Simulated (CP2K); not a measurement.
# PM3 run of C3H7BFN (SMILES BC(CF)N=C)

What is the vertical electron affinity of C3H7BFN at PM3? 

The calculation is run with CP2K 2026.2.

2 further runs of the same task are left out: 2 set aside as unsound or not needed.

## 1. Starting point

C3H7BFN has 13 atoms, charge 0, and is taken as a singlet. As SMILES, `BC(CF)N=C`. Geometry: a rough force-field guess. This is one conformer, not always the lowest.

Bond lengths: B1–C2 1.543 Å, C2–C3 1.508 Å, C3–F4 1.402 Å, C2–N5 1.452 Å, N5–C6 1.279 Å, B1–H7 1.176 Å, B1–H8 1.215 Å, C2–H9 1.069 Å, C3–H10 1.135 Å, C3–H11 1.117 Å, C6–H12 1.101 Å, C6–H13 1.084 Å. Some angles: B1–C2–C3 108.8°, B1–C2–N5 110.6°, C3–C2–N5 111.6°, C2–C3–F4 113.3°, C2–N5–C6 124.1°, B1–C2–H9 107.7°, C3–C2–H9 108.4°, N5–C2–H9 109.6°, C2–B1–H7 121.9°, C2–B1–H8 119.7°.

## 2. Energy and gradient at PM3

The input, molecule.xyz:

```xyz
13

B     -1.844600    -0.113300     0.192400
C     -0.352800    -0.262200    -0.170900
C      0.401500    -0.716900     1.053100
F      0.492600     0.267900     2.046400
N      0.174100     0.986800    -0.691500
C      1.296800     1.094900    -1.294200
H     -2.685800    -0.701900    -0.381200
H     -2.187500     0.739400     0.986600
H     -0.275100    -1.023900    -0.917000
H      1.491000    -0.927100     0.813000
H     -0.011400    -1.655800     1.496400
H      1.928900     0.207500    -1.453700
H      1.592900     2.070000    -1.664700
```

The input, molecule.inp:

```
&GLOBAL
   PROJECT_NAME molecule
   RUN_TYPE ENERGY_FORCE
   PRINT_LEVEL MEDIUM
&END GLOBAL

&FORCE_EVAL
   METHOD QUICKSTEP
   &DFT
      &QS
         METHOD PM3
         EPS_DEFAULT 1.0E-10
         &SE
            &COULOMB
               CUTOFF [angstrom] 50
               RC_RANGE [angstrom] 0
            &END COULOMB
            &EXCHANGE
               CUTOFF [angstrom] 50
               RC_RANGE [angstrom] 0
            &END EXCHANGE
         &END SE
      &END QS
      &POISSON
         PERIODIC NONE
         POISSON_SOLVER ANALYTIC
      &END POISSON
      ! self-consistent field
      &SCF
         SCF_GUESS ATOMIC
         EPS_SCF 1.0E-07
         MAX_SCF 150
         ADDED_MOS 2
         &DIAGONALIZATION
            ALGORITHM STANDARD
         &END DIAGONALIZATION
         &MIXING
            METHOD DIRECT_P_MIXING
            ALPHA 0.4
         &END MIXING
      &END SCF
      ! extra output
      &PRINT
         &MOMENTS
            PERIODIC F
            REFERENCE COM
            MAX_MOMENT 1
         &END MOMENTS
         &MO ON
            ENERGIES T
            OCCUPATION_NUMBERS T
            NDIGITS 6
            &EACH
               QS_SCF 0
            &END EACH
            ADD_LAST NUMERIC
         &END MO
         &HIRSHFELD OFF
         &END HIRSHFELD
      &END PRINT
   &END DFT
   ! structure
   &SUBSYS
      &CELL
         ABC 12.6 11.7 11.7
         PERIODIC NONE
      &END CELL
      &TOPOLOGY
         COORD_FILE_NAME molecule.xyz
         COORD_FILE_FORMAT XYZ
         &CENTER_COORDINATES
         &END CENTER_COORDINATES
      &END TOPOLOGY
   &END SUBSYS
   &PRINT
      &FORCES ON
      &END FORCES
   &END PRINT
&END FORCE_EVAL
```

Launch:

```sh
$ OMP_NUM_THREADS=1 cp2k.psmp molecule.inp > molecule.out
```

What it wrote:

```text
CP2K| version string:                                       CP2K version 2026.2
[...]
 GLOBAL| Method name                                                        CP2K
[...]
 GLOBAL| Run type                                                   ENERGY_FORCE
[...]
                             - Atoms:                                         13
[...]
                             - Spherical basis functions:                     31
[...]
 Number of electrons:                                                         34
[...]
     1 P_Mix/Diag. 0.40E+00    0.0     0.80075015       -33.0011065539 -3.30E+01
[...]
    22 DIIS/Diag.  0.73E-07    0.0     0.00000010       -41.2525567665 -1.42E-14
  *** SCF run converged in    22 steps ***
  Core-core repulsion energy [eV]:                           2794.11693506574238
  Core Hamiltonian energy [eV]:                             -1790.95690120368477
  Two-electron integral energy [eV]:                        -4251.39838220140882
  Electronic energy [eV]:                                   -3916.65609230438940
  Total energy [eV]:                                        -1122.53915723864725
  Atomic reference energy [eV]:                              1122.09454345357449
  Heat of formation [kcal/mol]:                               -10.25303826973982
[...]
 SE_DIPOLE| Moment [Debye]         -0.97441555       2.44993423       1.28968756
 SE_DIPOLE| Derivative [a.u.]       0.00000000       0.00000000       0.00000000
 ENERGY| Total FORCE_EVAL ( QS ) energy [hartree]            -41.252556766538149
 FORCES| Atomic forces [hartree/bohr]
 FORCES|   Atom     x               y               z               |f|
 FORCES|      1 -1.75525203E-02  2.58119208E-02  9.67653634E-03   3.26799874E-02
 FORCES|      2  1.25151747E-02  4.54169395E-03  1.11603163E-02   1.73726579E-02
 FORCES|      3  3.27566806E-02  1.52107036E-02  3.73385682E-02   5.19474186E-02
 FORCES|      4 -8.14465174E-03 -3.18849991E-02 -2.76550052E-02   4.29859027E-02
 FORCES|      5 -8.70348050E-03  2.00296380E-02 -3.62686202E-03   2.21380013E-02
 FORCES|      6  8.80749440E-04 -1.67291234E-02  1.77369177E-04   1.67532310E-02
 FORCES|      7 -4.49232990E-03 -4.63110356E-03 -9.37467949E-05   6.45266895E-03
 FORCES|      8  9.25496635E-04 -1.13176113E-02 -6.08934346E-03   1.28850679E-02
 FORCES|      9  2.90625682E-03 -2.07046911E-02 -2.00232134E-02   2.89492597E-02
 FORCES|     10 -1.54685920E-02  4.95816684E-04  2.61793928E-03   1.56963938E-02
 FORCES|     11  1.11473126E-05  9.61150364E-03 -1.20814277E-03   9.68714279E-03
 FORCES|     12  2.55020572E-03  9.38224554E-03 -2.06130277E-03   9.93876500E-03
 FORCES|     13  1.81586315E-03  1.84006333E-04 -2.13112887E-04   1.83756209E-03
[...]
```

It took 1.2 s on 1 thread of Intel Xeon Platinum 8488C (Sapphire Rapids), shared host; peak memory 0.19 GiB.

## 3. The doublet anion

molecule.xyz is that of step 2.

The input, qs.inp:

```
&GLOBAL
    PROJECT_NAME qs
    RUN_TYPE ENERGY_FORCE
    PRINT_LEVEL MEDIUM
&END

&FORCE_EVAL
    METHOD QUICKSTEP
    &DFT
        CHARGE -1
        MULTIPLICITY 2
        UNRESTRICTED_KOHN_SHAM T
        ! Quickstep
        &QS
            METHOD PM3
            EPS_DEFAULT 1.0E-10
            &SE
                &COULOMB
                    CUTOFF [angstrom] 50
                    RC_RANGE [angstrom] 0
                &END
                &EXCHANGE
                    CUTOFF [angstrom] 50
                    RC_RANGE [angstrom] 0
                &END
            &END
        &END
        &POISSON
            PERIODIC NONE
            POISSON_SOLVER ANALYTIC
        &END
        ! self-consistent field
        &SCF
            SCF_GUESS ATOMIC
            EPS_SCF 1.0E-07
            MAX_SCF 150
            &DIAGONALIZATION
                ALGORITHM STANDARD
            &END
            &MIXING
                METHOD DIRECT_P_MIXING
                ALPHA 0.4
            &END
        &END
        &PRINT
            &MOMENTS
                PERIODIC F
                REFERENCE COM
                MAX_MOMENT 1
            &END
            &MO ON
                ENERGIES T
                OCCUPATION_NUMBERS T
                NDIGITS 6
                &EACH
                    QS_SCF 0
                &END
                ADD_LAST NUMERIC
            &END
            &HIRSHFELD OFF
            &END
        &END
    &END
    &SUBSYS
        &CELL
            ABC 12.6 11.7 11.7
            PERIODIC NONE
        &END
        &TOPOLOGY
            COORD_FILE_NAME molecule.xyz
            COORD_FILE_FORMAT XYZ
            &CENTER_COORDINATES
            &END
        &END
    &END
    ! extra output
    &PRINT
        &FORCES ON
        &END
    &END
&END
```

Launch:

```sh
$ OMP_NUM_THREADS=1 cp2k.psmp -i qs.inp -o qs.out
```

What it wrote:

```text
CP2K| version string:                                       CP2K version 2026.2
[...]
 GLOBAL| Method name                                                        CP2K
[...]
 GLOBAL| Run type                                                   ENERGY_FORCE
[...]
                             - Atoms:                                         13
[...]
                             - Spherical basis functions:                     31
[...]
 Number of electrons:                                                         18
[...]
     1 P_Mix/Diag. 0.40E+00    0.0     0.41161225       -33.1951352180 -3.32E+01
[...]
    41 DIIS/Diag.  0.94E-07    0.0     0.00000010       -41.2447424928 -1.71E-13
  *** SCF run converged in    41 steps ***
  Core-core repulsion energy [eV]:                           2794.11693506574238
  Core Hamiltonian energy [eV]:                             -1811.99713321489230
  Two-electron integral energy [eV]:                        -4208.89264377515610
  Electronic energy [eV]:                                   -3916.44345510246967
  Total energy [eV]:                                        -1122.32652003672820
  Atomic reference energy [eV]:                              1122.09454345357449
  Heat of formation [kcal/mol]:                                -5.34950751553721
[...]
 SE_DIPOLE| Moment [Debye]         -7.77644936       1.25989347       0.33053047
 SE_DIPOLE| Derivative [a.u.]       0.00000000       0.00000000       0.00000000
 ENERGY| Total FORCE_EVAL ( QS ) energy [hartree]            -41.244742492812264
 FORCES| Atomic forces [hartree/bohr]
 FORCES|   Atom     x               y               z               |f|
 FORCES|      1 -8.09717328E-04  1.31688585E-02  1.13895157E-02   1.74297316E-02
 FORCES|      2 -4.63556234E-03  8.92972959E-03  1.32621971E-02   1.66467528E-02
 FORCES|      3  2.69916149E-02  1.62023872E-02  2.98643387E-02   4.33928952E-02
 FORCES|      4 -4.74271635E-03 -2.97777201E-02 -2.24283005E-02   3.75797104E-02
 FORCES|      5 -1.85269520E-03  1.87430881E-02 -2.17108652E-03   1.89591521E-02
 FORCES|      6 -2.53903738E-04 -1.50768997E-02 -5.87351315E-04   1.50904722E-02
 FORCES|      7 -8.64945147E-03 -4.23230672E-03 -3.04108198E-03   1.00981984E-02
 FORCES|      8 -1.44845517E-03 -7.99452044E-03 -5.93132000E-03   1.00593706E-02
 FORCES|      9  2.42276565E-03 -1.96527787E-02 -1.97352296E-02   2.79567665E-02
 FORCES|     10 -1.26381817E-02  1.93778355E-04  4.50377157E-03   1.34180902E-02
 FORCES|     11 -1.75443142E-04  1.07467827E-02 -1.66038731E-03   1.08757071E-02
 FORCES|     12  2.86179581E-03  9.80318369E-03 -2.57135371E-03   1.05311037E-02
 FORCES|     13  2.92995008E-03 -1.05358254E-03 -8.93712025E-04   3.23934636E-03
[...]
```

Wall time 1.1 s (1 thread of Intel Xeon Platinum 8488C (Sapphire Rapids), shared host); peak memory 0.19 GiB.

## 4. Summary of results

At PM3:

| quantity | value |
| --- | --- |
| singlet C3H7BFN: total energy | -41.25256 Eh |
| singlet C3H7BFN: dipole moment | 2.94 D |
| singlet C3H7BFN: HOMO energy | -9.79 eV |
| singlet C3H7BFN: LUMO energy | 0.64 eV |
| singlet C3H7BFN: HOMO–LUMO gap | 10.43 eV |
| singlet C3H7BFN: heat of formation at this unrelaxed shape | -10.3 kcal/mol |
| singlet C3H7BFN: largest force on an atom | 2.671 eV/Å |
| doublet anion: total energy | -41.24474 Eh |
| doublet anion: HOMO energy (highest over α and β) | -0.24 eV |
| doublet anion: heat of formation at this unrelaxed shape | -5.3 kcal/mol |
| doublet anion: largest force on an atom | 2.231 eV/Å |
| vertical electron affinity (to the doublet anion) | -0.213 eV |

**Reading.** The anion lies 0.21 eV (4.9 kcal/mol) above the neutral: the electron isn't bound at this level. The largest force (singlet C3H7BFN) is 2.67 eV/Å: the shape isn't a stationary point for this species at this level.
